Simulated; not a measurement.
**Tc-Pd mixtures: scan of ordered alloys across composition in Python**

Wanted for Tc-Pd mixtures: a scan of ordered alloys across composition.

All numbers are computed with an electronic-structure code, driven from Python. Level of theory: DFT r2SCAN, plane waves, PAW.

**1. The system**

Tc Fm-3m: The structure is cubic, space group Fm-3m (No. 225). The conventional cell has a = 3.850 Å, b = 3.850 Å, c = 3.850 Å, α = 90.00°, β = 90.00°, γ = 90.00°. Around Tc (site symmetry m-3m) lie 12 Tc at 2.72 Å.

Tc3Pd Pm-3m: The structure is cubic, space group Pm-3m (No. 221). The conventional cell has a = 3.860 Å, b = 3.860 Å, c = 3.860 Å, α = 90.00°, β = 90.00°, γ = 90.00°. Around Pd (site symmetry m-3m) lie 12 Tc at 2.73 Å. Around Tc (site symmetry 4/mmm) lie 8 Tc at 2.73 Å and 4 Pd at 2.73 Å.

TcPd P4/mmm: It takes space group P4/mmm (No. 123, tetragonal). Conventional cell: a = 2.737 Å, b = 2.737 Å, c = 3.870 Å, α = 90.00°, β = 90.00°, γ = 90.00°. Pd (site symmetry 4/mmm) is surrounded by 4 Pd at 2.74 Å and 8 Tc at 2.74 Å. Tc (site symmetry 4/mmm) has 8 Pd at 2.74 Å and 4 Tc at 2.74 Å as nearest neighbours.

TcPd3 Pm-3m: Symmetry: Pm-3m, No. 221, cubic system. Conventional cell: a = 3.880 Å, b = 3.880 Å, c = 3.880 Å, α = 90.00°, β = 90.00°, γ = 90.00°. Pd (site symmetry 4/mmm) is surrounded by 8 Pd at 2.74 Å and 4 Tc at 2.74 Å. Around Tc (site symmetry m-3m) lie 12 Pd at 2.74 Å.

Pd Fm-3m: Symmetry: Fm-3m, No. 225, cubic system. Conventional cell: a = 3.890 Å, b = 3.890 Å, c = 3.890 Å, α = 90.00°, β = 90.00°, γ = 90.00°. Pd (site symmetry m-3m) has 12 Pd at 2.75 Å as nearest neighbours.

The script holds or builds the structure itself.

**2. Script**

alloy_tc.py reads:

```python
# -*- coding: utf-8 -*-
"""Ordered Tc-Pd cells across composition, after relaxing cells and atoms."""

from collections import Counter

import dft as az
import numpy as np

params = {
    "cutoff_ev": 620,
    "k_spacing": 0.33,
    "smearing": "gaussian",
    "sigma": 0.05,
}


def fcc(A, a):
    return (
        az.Lattice.fcc(a)
        .space_group(225)
        .atom(A, [0, 0, 0])
        .primitive()
    )

A_FIRST, A_LAST = 3.85, 3.89


def solve(name, crystal):
    calc = (
        crystal.calculation()
        .functional(az.Functional.R2SCAN)
        .basis(params["cutoff_ev"])
        .kpoints(spacing=params["k_spacing"])
        .occupations(params["smearing"], width=params["sigma"])
        .band_table()
    )
    calc = calc.relax(force_tolerance=0.01, max_steps=60, cell=True)
    return calc.run(threads=1)


def volume_per_atom(outcome):
    return abs(np.linalg.det(outcome.lattice.cell_ang)) / len(outcome.lattice.sites)


def counts(outcome):
    return Counter(site.symbol for site in outcome.lattice.sites)


def main():
    # swap the mixed sites of the conventional cell one by one
    phases = {}
    for k in range(4 + 1):
        a = A_FIRST + (A_LAST - A_FIRST) * k / 4
        cell = fcc("Tc", a).conventional().resolved()
        sites = [site.position for site in cell.sites if site.symbol == "Tc"]
        for position in sites[:k]:
            cell = cell.substitution("Pd", at=position, replaces="Tc")
        phases[f"Tc{4 - k}Pd{k}"] = cell.resolved()

    done = {name: solve(name, crystal) for name, crystal in phases.items()}

    # mixing quantities against the straight line between the end members, both on this lattice
    x = {name: counts(o)["Pd"] / (counts(o)["Tc"] + counts(o)["Pd"]) for name, o in done.items()}
    first, last = min(x, key=x.get), max(x, key=x.get)
    energy = {name: o.report["energy_sigma0_ev"] / len(o.lattice.sites) for name, o in done.items()}
    volume = {name: volume_per_atom(o) for name, o in done.items()}
    rows = []
    for name in sorted(done, key=x.get):
        line = lambda table: (1 - x[name]) * table[first] + x[name] * table[last]
        rows.append((name, x[name], 1000 * (energy[name] - line(energy)), volume[name], 100 * (volume[name] / line(volume) - 1)))
    print("      cell       x(Pd)  E_mix (meV/atom)  V (A^3/atom)  excess V (%)")
    for row in rows:
        print(f"{str(row[0]):>10}  {row[1]:10.3f}  {row[2]:+16.1f}  {row[3]:12.3f}  {row[4]:+12.2f}")


if __name__ == "__main__":
    main()
```

**3. What the engine is handed**

The package turns the script's settings into the engine's input (first run):

```yaml
crystal:
  lattice:
    - [3.85, 0.0, 0.0]
    - [2.357445088358655e-16, 3.85, 0.0]
    - [2.357445088358655e-16, 2.357445088358655e-16, 3.85]
  atoms:
    - { symbol: Tc, position: [0.0, 0.0, 0.0] }
    - { symbol: Tc, position: [0.0, 0.5, 0.5] }
    - { symbol: Tc, position: [0.5, 0.0, 0.5] }
    - { symbol: Tc, position: [0.5, 0.5, 0.0] }
basis:
  ecutwfc: 620.0
kpoints:
  mp_grid:
    kspacing: 0.33
hamiltonian:
  xc: r2scan
scf:
  occupations:
    method: gaussian
    width: 0.05
relax:
  f_tol: 0.01
  max_steps: 60
  cell: {}
output:
  eigenvalues: true
```

**4. Launch**

Launch:

```
$ python alloy_tc.py
```

Output:

```text
      cell       x(Pd)  E_mix (meV/atom)  V (A^3/atom)  excess V (%)
    Tc4Pd0       0.000              +0.0        14.333         +0.00
    Tc3Pd1       0.250             +13.8        14.241         -1.60
    Tc2Pd2       0.500            +124.2        14.378         -1.61
    Tc1Pd3       0.750            +179.2        14.596         -1.07
    Tc0Pd4       1.000              +0.0        14.895         +0.00
```

Run time: 40 s. Hardware: 1 thread of AMD EPYC 9R45 (Zen 5), shared host; peak memory 0.66 GiB.

Lines on the test bed's own set-up are left out of the output.

A comment line of the script is reworded here; the code is as run.

**5. What each run gave**

One row for each of the 5 runs:

```csv
run,system,space group at the end,energy (eV/atom),from the elements (meV/atom),final volume (Å³/atom),pressure (GPa),SCF cycles in all,CPU time (s)
1,Tc (4 atoms),Fm-3m,-5409.5064,0.0,14.33,-0.02,23,5.1
2,Tc3Pd (4 atoms),Pm-3m,-5803.5523,13.8,14.24,0.00,36,8.3
3,TcPd (4 atoms),P4/mmm,-6197.5016,124.2,14.38,-0.02,39,13
4,TcPd3 (4 atoms),Pm-3m,-6591.5063,179.2,14.60,0.00,28,6.1
5,Pd (4 atoms),Fm-3m,-6985.7452,0.0,14.89,0.00,34,7.2
```

Energies are extrapolated to zero smearing width, as in the script. Totals carry meaning only in balanced differences at one level of theory.

**6. Path of the relaxation of run 3**

The steps of the relaxation:

```
step  E - E(step 1) (eV/cell)  largest force component (eV/Å)  pressure (GPa)  volume (Å³)
   1                   0.0000                          0.0000           -1.88        57.96
   2                  -0.1440                          0.0000            2.38        57.03
   3                  -0.1477                          0.0000           -1.38        57.81
   4                  -0.1492                          0.0000           -0.02        57.51
   5                  -0.1493                          0.0000           -0.02        57.51
```

Step 1 is the start. Step 5 repeats the geometry before it on a plane-wave basis chosen anew for that cell, so its energy need not be comparable with the rows above.

|  | before | after | change |
| --- | --- | --- | --- |
| a (Å) | 3.870 | 4.049 | +4.6 % |
| b (Å) | 3.870 | 3.769 | -2.6 % |
| c (Å) | 3.870 | 3.769 | -2.6 % |
| volume (Å³/atom) | 14.49 | 14.38 | -0.8 % |
| shortest distance (Å) | 2.737 | 2.665 | -2.6 % |
| space group (0.01 Å) | P4/mmm | P4/mmm | same |

Forces and stress were held to the start's 32 operations: a distortion of lower symmetry was not tested.

**7. The relaxation of run 4, step by step**

Step by step:

```
step  E - E(step 1) (eV/cell)  largest force component (eV/Å)  pressure (GPa)  volume (Å³)
   1                   0.0000                          0.0000           -0.10        58.41
   2                   0.0000                          0.0000            0.11        58.36
   3                   0.0000                          0.0000            0.00        58.38
   4                   0.0000                          0.0000            0.00        58.38
```

Step 1 is the start. Step 4 repeats the geometry before it on a plane-wave basis chosen anew for that cell, so its energy need not be comparable with the rows above. Step 2 was tried and not accepted.

|  | before | after | change |
| --- | --- | --- | --- |
| a (Å) | 3.880 | 3.879 | 0.0 % |
| b (Å) | 3.880 | 3.879 | 0.0 % |
| c (Å) | 3.880 | 3.879 | 0.0 % |
| volume (Å³/atom) | 14.60 | 14.60 | 0.0 % |
| shortest distance (Å) | 2.744 | 2.743 | 0.0 % |
| space group (0.01 Å) | Pm-3m | Pm-3m | same |

Forces and stress were held to the start's 48 operations: a distortion of lower symmetry was not tested.

**8. What came out**

```
                                 quantity         value
                            runs compared             5
energy of Tc3Pd (run 2) from the elements   14 meV/atom
 energy of TcPd (run 3) from the elements  124 meV/atom
energy of TcPd3 (run 4) from the elements  179 meV/atom
```

**Reading.** Mixing energies: +179 meV an atom at x(Tc) = 0.25 (volume -1.1 % off the straight line), +124 meV an atom at x(Tc) = 0.50 (volume -1.6 % off the straight line) and +14 meV an atom at x(Tc) = 0.75 (volume -1.6 % off the straight line). In run 3, the volume shrank by 0.8 % over 3 moves, and the space group stayed P4/mmm. In run 4, the volume hardly changed, and the space group stayed Pm-3m. No spin polarisation was allowed. These are small ordered cells, with both end members on the same lattice, which need not be their own; they aren't random solutions. Differences under about 40 meV an atom lie within the error of mesh and functional. The cells are prototypes set up for this calculation and needn't exist.
